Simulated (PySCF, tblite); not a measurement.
# C2H10B2GeN radical: geometry, infrared bands and EPR parameters

Wanted: the infrared bands and EPR parameters of C2H10B2GeN radical (`N[B]CB[CH2][GeH3]`), by calculation.

Computed with tblite 0.8.0 and PySCF 2.14.0, with density-fitted response routines of our own, on a single molecule in the gas phase. Atoms are numbered from 0 throughout.

## 1. The molecule as given

16 atoms, charge 0, multiplicity 2; geometry from: force field or distance geometry start.

Bonds of the start (Å): N0–B1 1.54, B1–C2 1.57, C2–B3 1.58, B3–C4 1.59, C4–Ge5 1.95, N0–H6 1.03, N0–H7 1.05, C2–H8 1.12, C2–H9 1.10, B3–H10 1.20, C4–H11 1.11, C4–H12 1.11, Ge5–H13 1.53, Ge5–H14 1.56, Ge5–H15 1.55.

## 2. Relaxing the molecule with GFN2-xTB

What the job is given:

```
{"job": {"kind": "relax", "xc": "GFN2-xTB", "basis": "xTB"}, "charge": 0, "multiplicity": 2}
N      3.651000    -0.681100     0.187500
B      2.258500    -0.342900     0.746700
C      1.260500     0.354500    -0.243600
B     -0.174500    -0.246000     0.017200
C     -1.431000     0.636200    -0.381000
Ge    -2.951200    -0.156500     0.548200
H      4.180500     0.207700     0.211200
H      3.474900    -0.896200    -0.823400
H      1.547100     0.038800    -1.277000
H      1.233900     1.449300    -0.126300
H     -0.371500    -1.428000     0.087200
H     -1.545200     0.538800    -1.478400
H     -1.276200     1.686800    -0.054000
H     -4.175000     0.760700     0.578800
H     -2.433300    -0.432800     1.997100
H     -3.256100    -1.480400    -0.199200
```

Run with:

```
> OMP_NUM_THREADS=1 python probes_run.py task.json out
```

The driver reads the jobs from task.json and runs them one after another.

**Question.** This job is followed by: GFN2-xTB harmonic vibrations, gas phase; UKS B3LYP, def2-TZVP-core on Ge, pcH-1 on B C H N, non-relativistic, mean-field spin-orbit, GIAO. What will the session give for the following? strongest single infrared mode (GFN2-xTB); zero-point energy (GFN2-xTB); g(iso) (B3LYP); ⟨S²⟩; largest a(iso) (averaged by class); potential on the surface of density 0.002 e/bohr³, 1st and 99th percentile.

As calculated:

| quantity | value |
| --- | --- |
| strongest single infrared mode (GFN2-xTB) | 1995 cm⁻¹, 535 km/mol |
| zero-point energy (GFN2-xTB) | 72.4 kcal/mol |
| g(iso) (B3LYP) | 2.00250 |
| ⟨S²⟩ | 0.753 (exact 0.75) |
| largest a(iso) (averaged by class) | 11B on B1, 387.4 MHz |
| potential on the surface of density 0.002 e/bohr³, 1st and 99th percentile | -0.91 V and 1.80 V |

**Reading.** Over 146 steps the energy fell by 1.873 eV; of the close pairs, N0–B1 changed most, 1.538 to 1.371 Å. All 42 modes are real, so the xTB geometry is a minimum. The strongest single mode, at 1995 cm⁻¹, moves mainly H15 and H13. Unscaled tight-binding wavenumbers are off by several per cent, some by more. Its intensities can rank the bands wrongly. Most of the unpaired spin sits on B1 (0.92 e). The isotropic g lies 0.2 ppt above the free-electron value. The hyperfine terms hold no scalar relativity, which the heavier nuclei need.

Wall time of the runs with 16 atoms in the input: PySCF, 4.2 min. They ran on one thread of Arm Neoverse N1. Each time covers all that its run computed. The hosts were shared, so the times are rough.
